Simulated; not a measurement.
# Au3S4: one candidate of a structure search, part 2 of 2

Aim: relax a trial structure of Au3S4 and see where it ends.

DFT PBE, scalar-relativistic, plane waves, PAW. Earlier steps stand in the parts before.

## 4. Relaxation on the finer mesh

The end of the coarse run is made exact in the group found at a tolerance of 0.06 Å and reduced to its primitive cell.

input.yaml

```yaml
crystal:
  lattice:
    - [5.1567398984, 0.0, 0.0]
    - [0.0, 5.1567398984, 0.0]
    - [0.0, 0.0, 5.1567398984]
  atoms:
    - { symbol: S, position: [0.5, 0.5, 0.5] }
    - { symbol: S, position: [0.5, 0.0, 0.0] }
    - { symbol: S, position: [0.0, 0.5, 0.0] }
    - { symbol: S, position: [0.0, 0.0, 0.5] }
    - { symbol: Au, position: [0.5, 0.5, 0.0] }
    - { symbol: Au, position: [0.0, 0.5, 0.5] }
    - { symbol: Au, position: [0.5, 0.0, 0.5] }
basis:
  ecutwfc: 420
kpoints:
  mp_grid: { grid: [8, 8, 8] }
hamiltonian:
  xc: pbe
scf:
  occupations: { method: gaussian, width: 0.1 }
output:
  forces: true
  stress: true
  eigenvalues: true
  write_density: true
  write_potential: true
  elf: true
  volumetric_format: npy
relax:
  adjacent_minimum: "off"
  f_tol: 0.01
  max_steps: 80
  cell: { stress_tol: 0.05 }
```

Launch:

```console
> dft run input.yaml --threads 1 --pin off --max-ram 2048MiB --backend cpu --events-out ev --progress --plain --runs-dir out
```

The log of the run:

```text
Warning: RAYON_NUM_THREADS=1 ignored (pool sized by the plan → 1); use --threads N
Engine: dft, aarch64-unknown-linux-gnu
Pseudopotentials: kind: paw
Pseudopotential: S, paw, valence charge 6, recommended cutoff 420 eV (normal), S.paw
Pseudopotential: Au, paw, valence charge 19, recommended cutoff 420 eV (normal), Au.paw
Functional definition: PBE
  parameter kappa = 0.804
  parameter beta = 0.06672455060314922
  exchange = pbe_x(kappa = kappa, mu = beta*pi^2/3)
  correlation = pbe_c(beta = beta)
Crystal: 7 atoms, lattice volume = 137.128 Å³
Basis set: ecut = 420 eV, 2721 PW (Γ), exchange–correlation on 72×72×72 points (8 copies of the dense FFT grid, shifted against one another)
Bands: 49, of which v1, the nominal top of the filled ones, is band 41 counted from 1 (40 counted from 0)
Symmetry: 48 space group operations
Space group: Pm-3m (ITA 221), of the structure as read, at distance tolerance 5.2e-5 Å
k-points: 35 of 512
Non-local potential: S, projectors of the file, l = 0: 2, l = 1: 2, l = 2: 2
Non-local potential: Au, projectors of the file, l = 0: 3, l = 1: 2, l = 2: 2, l = 3: 1
PAW form: soft (Blöchl's): semilocal exchange-correlation on the pseudo side does not see the compensation charge
PAW one-centre angular grid: S, 110 points (default); XC on 64 Gauss nodes
PAW one-centre angular grid: Au, 590 points (default); XC on 64 Gauss nodes
Initial density: superposition of atomic densities (neutral atoms: chi_scale 0, normalization atom), corrected by the library's trained network
Initial wavefunctions: pseudopotential atomic-orbital guess
Functional: x = pbe(κ = 0.804, μ = 0.2195149727645171), c = pbe(β = 0.06672455060314922)
SCF iter   1: F=—  HF=-43053.823590 eV  |F-HF|=—  |Δ(HF+E_count)|=         —  Δρ=3.84e-3  dr2=2.47e-2  ethr=1.77e-3  ⟨swp⟩=7.7  Hψ=6958  notcnv=0  defer=12
preconditioner: auto → LDOS  [metal: Δε(μ)=0.018 eV  Ē_g=9.066 eV  σ=0.100 eV  W_gap=0.10  n_scr=32 (ndim 8)  ℏωp=23.9 eV  f_vac=0.027  D(μ)=6.84/eV (n_scr^D=80)  β→1.0]
SCF iter   2: F=—  HF=-43053.820008 eV  |F-HF|=—  |Δ(HF+E_count)|=   3.58e-3  Δρ=1.58e-3  dr2=3.38e-3  ethr=3.05e-5  ⟨swp⟩=2.0  Hψ=2991  notcnv=0  defer=21
SCF iter   3: F=—  HF=-43053.819531 eV  |F-HF|=—  |Δ(HF+E_count)|=   4.77e-4  Δρ=3.93e-4  dr2=3.82e-4  ethr=4.17e-6  ⟨swp⟩=2.0  Hψ=2573  notcnv=0  defer=21
SCF iter   4: F=—  HF=-43053.819465 eV  |F-HF|=—  |Δ(HF+E_count)|=   6.57e-5  Δρ=1.96e-4  dr2=7.43e-5  ethr=4.72e-7  ⟨swp⟩=1.4  Hψ=1652  notcnv=0  defer=21
SCF iter   5: F=—  HF=-43053.819885 eV  |F-HF|=—  |Δ(HF+E_count)|=   4.19e-4  Δρ=4.35e-5  dr2=3.23e-6  ethr=9.18e-8  ⟨swp⟩=2.1  Hψ=2298  notcnv=0  defer=21
SCF iter   6: F=-43053.819884 eV  HF=-43053.819884 eV  |F-HF|=4.25e-8  |Δ(HF+E_count)|=   7.08e-7  Δρ=7.34e-6  dr2=8.40e-8  ethr=1.23e-10  ⟨swp⟩=12.5  Hψ=13004  notcnv=0
SCF 1 converged in 6 iterations: F = -43053.819884 eV  dr2 = 8.40e-8
relax step   1: F+E_penalty+E_count = -43053.81988388 eV  Δ(F+E_penalty+E_count) = +0.000e0 eV  max|allowed force component| = 7.363e-29 eV/Å  Δτ_max = 0.0000 Å  P = -0.406 GPa  Ω = 137.128 Å³  (6 SCF iters, dr2 threshold 1.00e-7 eV, accepted)
Crystal: 7 atoms, lattice volume = 136.373 Å³
Basis set: ecut = 420 eV, 2601 PW (Γ), exchange–correlation on 72×72×72 points (8 copies of the dense FFT grid, shifted against one another)
Initial density: handed on by an earlier stage of this run
Initial wavefunctions: those handed on with the density
iter 1 solved again at ethr=1.57e-6 eV; its pass at ethr=3.10e-3 eV (dr2=1.27e-3 eV) is discarded
SCF iter   1: F=—  HF=-43053.820541 eV  |F-HF|=—  |Δ(HF+E_count)|=         —  Δρ=7.54e-4  dr2=1.66e-3  ethr=1.57e-6  ⟨swp⟩=2.0  Hψ=7309  notcnv=0
preconditioner: auto → LDOS  [metal: Δε(μ)=0.003 eV  Ē_g=9.111 eV  σ=0.100 eV  W_gap=0.02  n_scr=32 (ndim 8)  ℏωp=24.0 eV  f_vac=0.027  D(μ)=6.80/eV (n_scr^D=80)  β→1.0]
SCF iter   2: F=—  HF=-43053.820280 eV  |F-HF|=—  |Δ(HF+E_count)|=   2.61e-4  Δρ=2.20e-4  dr2=1.24e-4  ethr=1.57e-6  ⟨swp⟩=1.5  Hψ=1983  notcnv=0
SCF iter   3: F=—  HF=-43053.820713 eV  |F-HF|=—  |Δ(HF+E_count)|=   4.33e-4  Δρ=7.78e-5  dr2=7.76e-6  ethr=1.53e-7  ⟨swp⟩=2.6  Hψ=2560  notcnv=0
SCF iter   4: F=-43053.820711 eV  HF=-43053.820711 eV  |F-HF|=5.23e-8  |Δ(HF+E_count)|=   1.87e-6  Δρ=1.15e-5  dr2=1.29e-7  ethr=5.08e-10  ⟨swp⟩=8.3  Hψ=12651  notcnv=0
SCF 2 converged in 4 iterations: F = -43053.820711 eV  dr2 = 1.29e-7
relax step   2: F+E_penalty+E_count = -43053.82071122 eV  Δ(F+E_penalty+E_count) = -8.273e-4 eV  max|allowed force component| = 5.402e-29 eV/Å  Δτ_max = 0.0000 Å  P = +0.110 GPa  Ω = 136.373 Å³  energy of the carried Pulay correction = +1.245e-4 eV  (4 SCF iters, dr2 threshold 4.12e-7 eV, accepted)
Crystal: 7 atoms, lattice volume = 136.533 Å³
iter 1 solved again at ethr=6.84e-8 eV; its pass at ethr=3.10e-3 eV (dr2=5.54e-5 eV) is discarded
SCF iter   1: F=—  HF=-43053.820308 eV  |F-HF|=—  |Δ(HF+E_count)|=         —  Δρ=1.61e-4  dr2=7.44e-5  ethr=6.84e-8  ⟨swp⟩=2.0  Hψ=7241  notcnv=0
preconditioner: auto → LDOS  [metal: Δε(μ)=0.013 eV  Ē_g=9.093 eV  σ=0.100 eV  W_gap=0.07  n_scr=32 (ndim 8)  ℏωp=24.0 eV  f_vac=0.027  D(μ)=6.75/eV (n_scr^D=80)  β→1.0]
SCF iter   2: F=—  HF=-43053.820755 eV  |F-HF|=—  |Δ(HF+E_count)|=   4.47e-4  Δρ=4.62e-5  dr2=5.05e-6  ethr=6.84e-8  ⟨swp⟩=2.1  Hψ=2378  notcnv=0
SCF iter   3: F=—  HF=-43053.820740 eV  |F-HF|=—  |Δ(HF+E_count)|=   1.54e-5  Δρ=2.36e-5  dr2=7.02e-7  ethr=6.24e-9  ⟨swp⟩=2.5  Hψ=2851  notcnv=0
SCF iter   4: F=-43053.820740 eV  HF=-43053.820740 eV  |F-HF|=5.09e-10  |Δ(HF+E_count)|=   1.81e-7  Δρ=2.52e-6  dr2=4.92e-9  ethr=3.74e-11  ⟨swp⟩=6.7  Hψ=11584  notcnv=0
SCF 3 converged in 4 iterations: F = -43053.820740 eV  dr2 = 4.92e-9
relax step   3: F+E_penalty+E_count = -43053.82073955 eV  Δ(F+E_penalty+E_count) = -2.833e-5 eV  max|allowed force component| = 8.865e-30 eV/Å  Δτ_max = 0.0000 Å  P = -0.001 GPa  Ω = 136.533 Å³  energy of the carried Pulay correction = +9.796e-5 eV  (4 SCF iters, dr2 threshold 3.03e-8 eV, accepted)
Initial wavefunctions: pseudopotential atomic-orbital guess (no wavefunctions were taken with the density)
iter 1 solved again at ethr=1.40e-7 eV; its pass at ethr=3.10e-3 eV (dr2=1.14e-4 eV) is discarded
SCF iter   1: F=—  HF=-43053.820196 eV  |F-HF|=—  |Δ(HF+E_count)|=         —  Δρ=7.58e-6  dr2=1.65e-8  ethr=1.40e-7  ⟨swp⟩=3.6  Hψ=11398  notcnv=0
eigensolver tolerance schedule: the retry pair's looser diagonalisation over-reported the residual by 6908.28 of it (diagonalisation noise at 0.46 of the residual, at the tolerance the schedule requests for it); recorded, not acted on — ethr = c·dr2/N_el stays at c = 1.0e-1
preconditioner: auto → LDOS  [metal: Δε(μ)=0.010 eV  Ē_g=9.093 eV  σ=0.100 eV  W_gap=0.06  n_scr=32 (ndim 8)  ℏωp=24.0 eV  f_vac=0.027  D(μ)=6.77/eV (n_scr^D=80)  β→1.0]
SCF iter   2: F=—  HF=-43053.820646 eV  |F-HF|=—  |Δ(HF+E_count)|=   4.50e-4  Δρ=1.90e-6  dr2=1.79e-9  ethr=2.03e-11  ⟨swp⟩=3.0  Hψ=4093  notcnv=0
SCF iter   3: F=—  HF=-43053.820646 eV  |F-HF|=—  |Δ(HF+E_count)|=  3.93e-10  Δρ=5.65e-7  dr2=4.09e-10  ethr=2.21e-12  ⟨swp⟩=2.2  Hψ=3021  notcnv=0
SCF iter   4: F=-43053.820646 eV  HF=-43053.820646 eV  |F-HF|=5.82e-11  |Δ(HF+E_count)|=  2.91e-11  Δρ=1.82e-7  dr2=5.28e-11  ethr=1.00e-12  ⟨swp⟩=6.3  Hψ=8952  notcnv=0
SCF 4 converged in 4 iterations: F = -43053.820646 eV  dr2 = 5.28e-11
relax step   4: F+E_penalty+E_count = -43053.82064604 eV  Δ(F+E_penalty+E_count) = +9.351e-5 eV  max|allowed force component| = 1.803e-29 eV/Å  Δτ_max = 0.0000 Å  P = -0.000 GPa  Ω = 136.533 Å³  stress off target by 4.55e-4 GPa  SCF on the basis re-selected at this cell (its energy is not comparable with the rows above)  (4 SCF iters)
basis re-selected at this cell: Δ(F+E_penalty+E_count) = +9.351e-5 eV, ΔP = +0.000 GPa vs the last step (what re-selecting the basis moved, of the pressure what is left beyond the Pulay correction that the steps carried, after the strain that the cell walked since its last selection, with what the two solves' SCF thresholds leave and, on support functions, any second-order correction that the steps lacked; it is no measure of the basis error at this ecutwfc). This SCF's stress stands 4.55e-4 GPa from its target on what of the cell is left free (relax.cell.stress_tol is 5.00e-2 GPa) and its largest allowed force component is 1.80e-29 eV/Å (relax.f_tol is 1.00e-2 eV/Å): within both
SCF converged after 4 iterations
Free energy (F): -43053.820646 eV
Harris-Foulkes:  -43053.820646 eV  (|F-HF|=5.82e-11)
Internal energy: -43053.786820 eV  (E = F + TS)
E sigma→0 (E₀):  -43053.803733 eV
Entropy (-TS):   -0.033826 eV (-4.832 meV/atom)
Fermi energy:    10.588973 eV
--- Per-component energies (eV) ---
  E_band       = -1078.781269
  E_kinetic    = 2230.940550
  E_local      = -8641.862061  (includes V_loc(G=0)·N_el)
  E_nonlocal   = 336.926555
  E_hartree    = 3633.447841
  E_xc         = -1067.679863
  E_vxc        = -1169.274757  (∫ρ·V_xc dr)
  E_paw        = -31519.595785  (= ΣΔE_a)
  E_vpaw       = -1102.411232  (= ΣTr[D̂ρ^β])
  E_aug_tail   = 0.004289  (compensation charges beyond the density's cutoff)
  E_ewald      = -8025.968346
  E_smearing   = -0.033826  (= −TS)
  E_closure    = -0.000000  (closes the sum)
  Σ components = -43053.820646   (vs F -43053.820646, Δ=0.00e0)
--- Forces (eV/Å), atoms counted from 1 ---
  atom   1  S      0.00000000     0.00000000     0.00000000
  atom   2  S     -0.00000000    -0.00000000     0.00000000
  atom   3  S      0.00000000     0.00000000     0.00000000
  atom   4  S      0.00000000    -0.00000000     0.00000000
  atom   5  Au    -0.00000000    -0.00000000    -0.00000000
  atom   6  Au     0.00000000     0.00000000     0.00000000
  atom   7  Au     0.00000000     0.00000000     0.00000000
  max |Σ_I F_I| component: 2.10e-29 eV/Å
--- Stress (GPa, compression-positive) ---
       -0.000455      -0.000000       0.000000
       -0.000000      -0.000455       0.000000
        0.000000       0.000000      -0.000455
  P = ⅓ Tr σ = -0.0005 GPa (-0.005 kbar)
--- Band table (eV; the first three rows and the last of 35) ---
  k-point 0: bands = ["-94.9240", "-94.9238", "-94.9238", "-46.3640", "-46.3640", "-46.3640", "-46.3616", "-46.3616", "-46.3616", "-46.3542", "-46.3542", "-46.3542", "-3.6343", "-2.2349", "-1.7324", "-1.7324", "5.7128", "5.7128", "5.7128", "5.8007", "5.8007", "5.8007", "6.3685", "6.3685", "6.6448", "6.7448", "6.7448", "6.7448", "7.3481", "7.3481", "7.3481", "7.6705", "7.6705", "8.0503", "8.0503", "8.0503", "8.3693", "8.3693", "8.3693", "8.3932", "10.1624", "10.1624", "10.1624", "10.5820", "10.5820", "11.8797", "17.0917", "18.7798", "18.7798"]
  k-point 1: bands = ["-94.9240", "-94.9238", "-94.9238", "-46.3638", "-46.3638", "-46.3638", "-46.3616", "-46.3616", "-46.3616", "-46.3544", "-46.3543", "-46.3543", "-3.5829", "-2.2179", "-1.7552", "-1.6931", "5.3126", "5.6581", "5.6581", "5.7919", "5.7919", "5.8106", "6.0669", "6.2681", "6.4309", "6.7247", "6.7247", "6.7335", "7.3419", "7.3419", "7.3482", "7.4344", "7.8608", "8.1249", "8.1249", "8.1695", "8.4173", "8.4365", "8.4365", "8.6090", "9.9976", "10.1856", "10.1856", "10.8957", "11.2406", "12.4083", "17.2887", "18.7821", "18.7821"]
  k-point 2: bands = ["-94.9240", "-94.9238", "-94.9238", "-46.3635", "-46.3635", "-46.3633", "-46.3617", "-46.3617", "-46.3616", "-46.3549", "-46.3545", "-46.3545", "-3.4461", "-2.1821", "-1.8175", "-1.5934", "4.7103", "5.4194", "5.5592", "5.5592", "5.5979", "5.7468", "5.7468", "5.8355", "6.4072", "6.6639", "6.6639", "6.7053", "7.3014", "7.3485", "7.3639", "7.3639", "7.9422", "8.2231", "8.2774", "8.2774", "8.5944", "8.5944", "8.6672", "8.8860", "9.7339", "10.2427", "10.2427", "11.8834", "12.6891", "13.6133", "17.8193", "18.8227", "18.8227"]
  k-point 34: bands = ["-94.9239", "-94.9239", "-94.9239", "-46.3652", "-46.3652", "-46.3652", "-46.3623", "-46.3589", "-46.3589", "-46.3589", "-46.3527", "-46.3527", "-2.5640", "-1.4894", "-1.4894", "-1.4894", "3.2134", "3.2134", "3.2134", "4.6633", "4.6633", "4.6633", "4.7677", "4.7677", "4.7677", "5.0749", "6.7569", "6.7569", "7.0804", "7.0804", "7.0804", "7.5716", "7.5716", "7.5716", "9.5401", "10.9686", "10.9686", "12.4203", "12.4203", "12.4203", "12.8574", "12.8574", "12.8574", "14.5225", "15.1078", "15.1078", "15.1078", "16.9254", "16.9254"]
--- Relaxed structure (3 steps of the walk, 3 accepted, 1 SCFs on fresh bases) ---
  F+E_penalty+E_count = -43053.82064604 eV   max|allowed force component| = 1.803e-29 eV/Å   (the final SCF, on the basis selected at the relaxed cell)
  cell:  # Å, volume = 136.5334 Å³
    - [5.149277051907422, 5.135813185032628e-34, 0.0]
    - [5.135813185032628e-34, 5.149277051907422, 0.0]
    - [0.0, 0.0, 5.149277051907422]
  atoms:
    - { symbol: S, position: [0.5, 0.5, 0.5] }
    - { symbol: S, position: [0.5, 3.1752444755895284e-48, -2.6688863595561526e-47] }
    - { symbol: S, position: [-3.472669732528588e-46, 0.5, -1.536631540350512e-47] }
    - { symbol: S, position: [-3.4938148706916903e-46, 1.3197845236365748e-46, 0.5] }
    - { symbol: Au, position: [0.5, 0.5, 5.25689737488333e-47] }
    - { symbol: Au, position: [2.9913582635351854e-47, 0.5, 0.5] }
    - { symbol: Au, position: [0.5, -1.5782141060152397e-46, 0.5] }
```

Run time: 58 s. Hardware: 1 thread of Arm Neoverse V1, shared host; peak memory 0.47 GiB.

Relaxation path:

| step | energy from step 1 (eV/cell) | largest force component (eV/Å) | pressure (GPa) | volume (Å³) |
| --- | --- | --- | --- | --- |
| 1 | 0.0000 | 0.0000 | -0.41 | 137.13 |
| 2 | -0.0008 | 0.0000 | 0.11 | 136.37 |
| 3 | -0.0009 | 0.0000 | 0.00 | 136.53 |
| 4 | -0.0008 | 0.0000 | 0.00 | 136.53 |

Step 1 is the start. Step 4 repeats the geometry before it on a plane-wave basis chosen anew for that cell, so its energy need not be comparable with the rows above.

|  | before | after | change |
| --- | --- | --- | --- |
| a (Å) | 5.157 | 5.149 | -0.1 % |
| b (Å) | 5.157 | 5.149 | -0.1 % |
| c (Å) | 5.157 | 5.149 | -0.1 % |
| volume (Å³/atom) | 19.59 | 19.50 | -0.4 % |
| shortest distance (Å) | 2.578 | 2.575 | -0.1 % |
| space group (0.01 Å) | Pm-3m | Pm-3m | same |

Forces and stress were held to the start's 48 operations: a distortion of lower symmetry was not tested.

Density in a lattice plane of the grid's cell (edges 5.15 and 5.15 Å, at 0.500 of the third edge), which holds S and Au.

Values in e/Å³, 12 rows by 12 columns:
```
 0.90  1.00  0.58  0.35  1.07  5.44  8.77  5.44  1.07  0.35  0.58  1.00
 0.77  0.58  0.28  0.18  0.35  1.08  1.87  1.08  0.35  0.18  0.28  0.58
 0.47  0.35  0.18  0.12  0.18  0.36  0.48  0.36  0.18  0.12  0.18  0.35
 1.84  1.07  0.35  0.18  0.29  0.60  0.82  0.60  0.29  0.18  0.35  1.07
 8.75  5.44  1.08  0.36  0.60  1.07  0.96  1.07  0.60  0.36  1.08  5.44
14.95  8.77  1.87  0.48  0.82  0.96 -0.01  0.96  0.82  0.48  1.87  8.77
 8.75  5.44  1.08  0.36  0.60  1.07  0.96  1.07  0.60  0.36  1.08  5.44
 1.84  1.07  0.35  0.18  0.29  0.60  0.82  0.60  0.29  0.18  0.35  1.07
 0.47  0.35  0.18  0.12  0.18  0.36  0.48  0.36  0.18  0.12  0.18  0.35
 0.77  0.58  0.28  0.18  0.35  1.08  1.87  1.08  0.35  0.18  0.28  0.58
 0.90  1.00  0.58  0.35  1.07  5.44  8.77  5.44  1.07  0.35  0.58  1.00
-0.01  0.90  0.77  0.47  1.84  8.75 14.95  8.75  1.84  0.47  0.77  0.90
```
Columns run along the first of these edges and rows up along the second, over one cell in 12 and 12 even steps from the bottom left corner. Atoms in the plane (fractional): S at (0.50, 0.50), S at (1.00, 1.00), Au at (0.50, 0.00), Au at (0.00, 0.50).

ELF in the same plane.

Ten even steps from ' ' (0.02) to '@' (0.85):
```
..::**%%%%**----==++**##%%##**++==----**%%%%**::
**##%%%%##++--::--++**********++--::--++##%%%%##
@@@@%%##++--::::::--====++====--::::::--++##%%@@
####**++--......::::----------::::......--++**##
==----::....  ....::----==----::....  ....::----
------::::......--++**##%%##**++--......::::----
======--::::::--**%%@@@@@@@@@@%%**--::::::--====
******++--::--++%%@@@@%%##%%@@@@%%++--::--++****
%%##**++==----**@@@@##--..--##@@@@**----==++**##
@@%%##++==--==##@@@@++      ++@@@@##==--==++##%%
%%##**++==----**@@@@##--..--##@@@@**----==++**##
******++--::--++%%@@@@%%##%%@@@@%%++--::--++****
======--::::::--**%%@@@@@@@@@@%%**--::::::--====
------::::......--++**##%%##**++--......::::----
==----::....  ....::----==----::....  ....::----
####**++--......::::----------::::......--++**##
@@@@%%##++--::::::--====++====--::::::--++##%%@@
**##%%%%##++--::--++**********++--::--++##%%%%##
..::**%%%%**----==++**##%%##**++==----**%%%%**::
    ==%%@@##==--==++##%%@@%%##++==--==##@@%%==  
```
Columns run along the first of these edges and rows up along the second, over one cell in 24 and 20 even steps from the bottom left corner. Atoms in the plane (fractional): S at (0.50, 0.50), S at (1.00, 1.00), Au at (0.50, 0.00), Au at (0.00, 0.50).

Both are smooth fields of the valence electrons: close to the nuclei they are not physical.

Outside the cores ELF peaks at 0.92 beside S, off the lines to its neighbours, 0.8 Å from S; 0.85 in the shell around S, 0.8 Å from S.

## 5. Results

This closing draws on all 2 parts. Changes of volume or cell count from the first structure of part 1.

| quantity | value |
| --- | --- |
| symmetry at the end (tolerance 0.05 Å) | space group Pm-3m (No. 221) |
| conventional cell | a = 5.149 Å, b = 5.149 Å, c = 5.149 Å, α = 90.00°, β = 90.00°, γ = 90.00° |
| volume | 19.50 Å³/atom |
| energy over the elements | +0.34 eV/atom |
| gap on the mesh | none (metal) |

The space group Pm-3m (No. 221) is kept, and the volume per atom grows by 8.9 % from the first guess. The formation energy is positive, so the separate elements lie lower. No finished test with a distortion of lower symmetry is shown, so the end may be a saddle point. The runs treat Au without spin-orbit coupling. Spin polarisation is off in the runs that give these values; a magnetic solution could lie lower.
